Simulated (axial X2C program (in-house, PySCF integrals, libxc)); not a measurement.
**RaCr: from the state search to constants**

Aim: find the lowest determinant of RaCr, scan the bond at several levels and fit the constants, once spin-free and once with spin–orbit coupling.

The runs use an in-house X2C program for linear molecules on PySCF integrals; all-electron X2C, Ra dyall-v2z, Cr dyall-v2z.

All values are calculated.

1 further run of the same task is left out (it didn't finish).

## Step 1: Set-up

Contents of task.json:

```json
{
 "zs": [
  88,
  24
 ],
 "q": 0,
 "bas": [
  "dyall-v2z",
  "dyall-v2z"
 ],
 "levels": [
  "PBE0",
  "HF",
  "TPSSh",
  "r2SCAN"
 ],
 "cc": false,
 "r0": 3.23,
 "npts": 10,
 "nst": 2,
 "ntry": 6,
 "opt": {
  "maxit": 5
 }
}
```

Keys: zs atomic numbers; q charge; bas basis sets; levels methods (HF also brings MP2); cc coupled cluster on or off; r0 starting distance in Å; npts points asked for on the curve; nst determinants followed; ntry starts of the search; maxit SCF iteration limit on the curve.

Command:

```console
$ python so2c.py task.json out
```

Spin-free means the one-electron spin-free X2C Hamiltonian; two-component (2c) means X2C with spin–orbit coupling and atomic mean-field two-electron Coulomb and Gaunt terms. Basis: Ra dyall-v2z contracted to [13s15p10d5f], Cr dyall-v2z contracted to [7s8p5d2f]; Gaussian nuclei, density fitting. Masses: Ra 226.025 u, Cr 51.941 u.

Notation: σ, π±, δ± give the projection m of an orbital's angular momentum (0, ±1, ±2), α and β its spin, Λ and M_S the sums; ω is the projection of a spinor's total angular momentum and Ω the sum. Logs are in hartree.

The results follow Hamiltonian by Hamiltonian and level by level.

## Step 2: Search for the lowest determinant

PBE0 moves the distance from 3.230 Å to 3.577 Å and compares determinants there.

Spin-free determinants:

| ΔE (eV) | state | open shells |
| --- | --- | --- |
| 0.00 | M_S = 3, Λ = 0 | beyond closed shells: 2 × σα, π+α, π-α, δ+α, δ-α |
| 0.49 | M_S = 2, Λ = 0 | beyond closed shells: π+α, π-α, δ+α, δ-α |
| 1.19 | M_S = 3, Λ = 1 | beyond closed shells: σα, 2 × π+α, π-α, δ+α, δ-α |

Two-component determinants:

```tsv
ΔE (eV)	state	open shells
0.00	Ω = 3	excess of +ω over −ω: ω = 1/2, ω = 5/2
```

## Step 3: PBE0, spin-free

State followed: M_S = 3, Λ = 0 (beyond closed shells: 2 × σα, π+α, π-α, δ+α, δ-α). The scan is laid around 3.577 Å, a first estimate of the minimum, and this SCF restarts from the orbitals of the search.

Output at 3.577 Å:

```text
spin-free X2C-1e  PBE0
basis functions 213  fitting functions 1255  grid points 5810
iter        total energy     max residual
   1     -26032.148773492     1.10e-05
   2     -26032.148773508     1.11e-05
   3     -26032.148773518     7.54e-06
   4     -26032.148773527     6.36e-06
   5     -26032.148773534     5.11e-06
NOT converged
one-electron -36064.08972195  Coulomb 10216.10452861  exact exchange -122.24571599  xc functional -374.36468261  nuclear repulsion 312.44681841
```

Along the bond, energies from the lowest point:

```tsv
R (Å)	E (eV)	μ (D)	HOMO (eV)	LUMO (eV)	iterations
3.112	not converged	n/a	n/a	n/a	10
3.255	not converged	n/a	n/a	n/a	10
3.362	not converged	n/a	n/a	n/a	10
3.470	not converged	n/a	n/a	n/a	10
3.577	not converged	n/a	n/a	n/a	10
3.702	not converged	n/a	n/a	n/a	10
3.827	not converged	n/a	n/a	n/a	10
3.988	not converged	n/a	n/a	n/a	10
4.185	not converged	n/a	n/a	n/a	10
4.471	not converged	n/a	n/a	n/a	10
```

Dipoles are positive if Cr is the positive end.

No constants are quoted: only 0 points converged.

## Step 4: HF, spin-free

The SCF at the reference distance of 3.577 Å:

```text
spin-free X2C-1e  HF
basis functions 213  fitting functions 1255  grid points 5810
iter        total energy     max residual
   1     -26024.521237554     8.65e-01
   2     -26024.562975144     8.13e-03
   3     -26024.566102577     3.72e-03
   4     -26024.567269568     2.19e-03
   5     -26024.567844956     1.47e-03
NOT converged
one-electron -36062.21489997  Coulomb 10214.35613685  exact exchange -489.15590025  xc functional 0.00000000  nuclear repulsion 312.44681841
```

No constants are quoted: only 0 points converged.

## Step 5: TPSSh, spin-free

The SCF at the reference distance of 3.577 Å:

```text
spin-free X2C-1e  TPSSh
basis functions 213  fitting functions 1255  grid points 5810
iter        total energy     max residual
   1     -26031.588688962     1.19e-01
   2     -26031.590293321     7.72e-03
   3     -26031.590441519     8.28e-03
   4     -26031.590774661     9.53e-04
   5     -26031.590821085     5.20e-04
NOT converged
one-electron -36062.21934094  Coulomb 10214.17063370  exact exchange -48.89089325  xc functional -447.09803900  nuclear repulsion 312.44681841
```

No constants are quoted: only 0 points converged.

## Step 6: r2SCAN, spin-free

Output at 3.577 Å:

```text
spin-free X2C-1e  r2SCAN
basis functions 213  fitting functions 1255  grid points 5810
iter        total energy     max residual
   1     -26032.451833164     4.34e-01
   2     -26032.456976116     7.84e-03
   3     -26032.457350908     6.68e-03
   4     -26032.457665253     9.39e-04
   5     -26032.457739012     5.69e-04
NOT converged
one-electron -36062.18222050  Coulomb 10214.16946106  exact exchange 0.00000000  xc functional -496.89179798  nuclear repulsion 312.44681841
```

No constants are quoted: only 0 points converged.

## Step 7: PBE0, 2c

State followed: Ω = 3 (excess of +ω over −ω: ω = 1/2, ω = 5/2). The scan is laid around 3.577 Å, a first estimate of the minimum, and this SCF restarts from the orbitals of the search.

Output at 3.577 Å:

```text
two-component X2C + atomic mean field  PBE0
basis functions 213  fitting functions 1255  grid points 5810
iter        total energy     max residual
   1     -26049.659402708     2.10e-05
   2     -26049.659402717     1.55e-05
   3     -26049.659402722     1.25e-05
   4     -26049.659402726     9.06e-06
   5     -26049.659402729     4.55e-06
NOT converged
one-electron -36054.01584705  Coulomb 10215.07730970  exact exchange -122.27928778  xc functional -374.60653172  nuclear repulsion 312.44681841  atomic mean-field constant -26.28186429
```

Along the bond, energies from the lowest point:

```tsv
R (Å)	E (eV)	μ (D)	HOMO (eV)	LUMO (eV)	iterations
3.112	not converged	n/a	n/a	n/a	10
3.255	not converged	n/a	n/a	n/a	10
3.362	not converged	n/a	n/a	n/a	10
3.470	not converged	n/a	n/a	n/a	10
3.577	not converged	n/a	n/a	n/a	10
3.702	not converged	n/a	n/a	n/a	10
3.827	not converged	n/a	n/a	n/a	10
3.988	not converged	n/a	n/a	n/a	10
4.185	not converged	n/a	n/a	n/a	10
4.471	not converged	n/a	n/a	n/a	10
```

Dipoles are positive if Cr is the positive end.

No constants are quoted: only 0 points converged.

## Step 8: HF, 2c

Output at 3.577 Å:

```text
two-component X2C + atomic mean field  HF
basis functions 213  fitting functions 1255  grid points 5810
iter        total energy     max residual
   1     -26041.890733548     9.25e-01
   2     -26041.932713799     8.96e-03
   3     -26041.935886710     3.78e-03
   4     -26041.937097171     2.24e-03
   5     -26041.937705582     1.52e-03
NOT converged
one-electron -36052.18602809  Coulomb 10213.37223261  exact exchange -489.28886422  xc functional 0.00000000  nuclear repulsion 312.44681841  atomic mean-field constant -26.28186429
```

No constants are quoted: only 0 points converged.

## Step 9: TPSSh, 2c

The SCF at the reference distance of 3.577 Å:

```text
two-component X2C + atomic mean field  TPSSh
basis functions 213  fitting functions 1255  grid points 5810
iter        total energy     max residual
   1     -26049.072874024     1.28e-01
   2     -26049.074515518     7.69e-03
   3     -26049.074664077     8.32e-03
   4     -26049.074999168     9.46e-04
   5     -26049.075046160     5.32e-04
NOT converged
one-electron -36052.14848508  Coulomb 10213.14635071  exact exchange -48.90431234  xc functional -447.33355357  nuclear repulsion 312.44681841  atomic mean-field constant -26.28186429
```

No constants are quoted: only 0 points converged.

## Step 10: r2SCAN, 2c

Output at 3.577 Å:

```text
two-component X2C + atomic mean field  r2SCAN
basis functions 213  fitting functions 1255  grid points 5810
iter        total energy     max residual
   1     -26049.819592581     4.37e-01
   2     -26049.825534495     7.92e-03
   3     -26049.825914997     6.82e-03
   4     -26049.826236890     9.03e-04
   5     -26049.826312299     5.61e-04
NOT converged
one-electron -36052.08625832  Coulomb 10213.11932255  exact exchange 0.00000000  xc functional -497.02433065  nuclear repulsion 312.44681841  atomic mean-field constant -26.28186429
```

No constants are quoted: only 0 points converged.

Time for the job: 5.5 min (1 thread of Arm Neoverse N1, shared host); peak memory 0.49 GiB.

## Step 11: Results

No curve gave constants.

What this shows: One setting of the input is poor: too few iterations allowed (5 iterations an attempt). 80 of 80 points did not converge. The numbers above are not properties of RaCr; the cure is to run again with the usual setting.

Cost: 10 timed runs behind this (inputs of 2 atoms; 9 unconverged or failed) lasted 9.2 s to 2.4 min of wall time each (median 16 s), on one thread of Arm Neoverse N1. The machines were shared, so the times are rough.
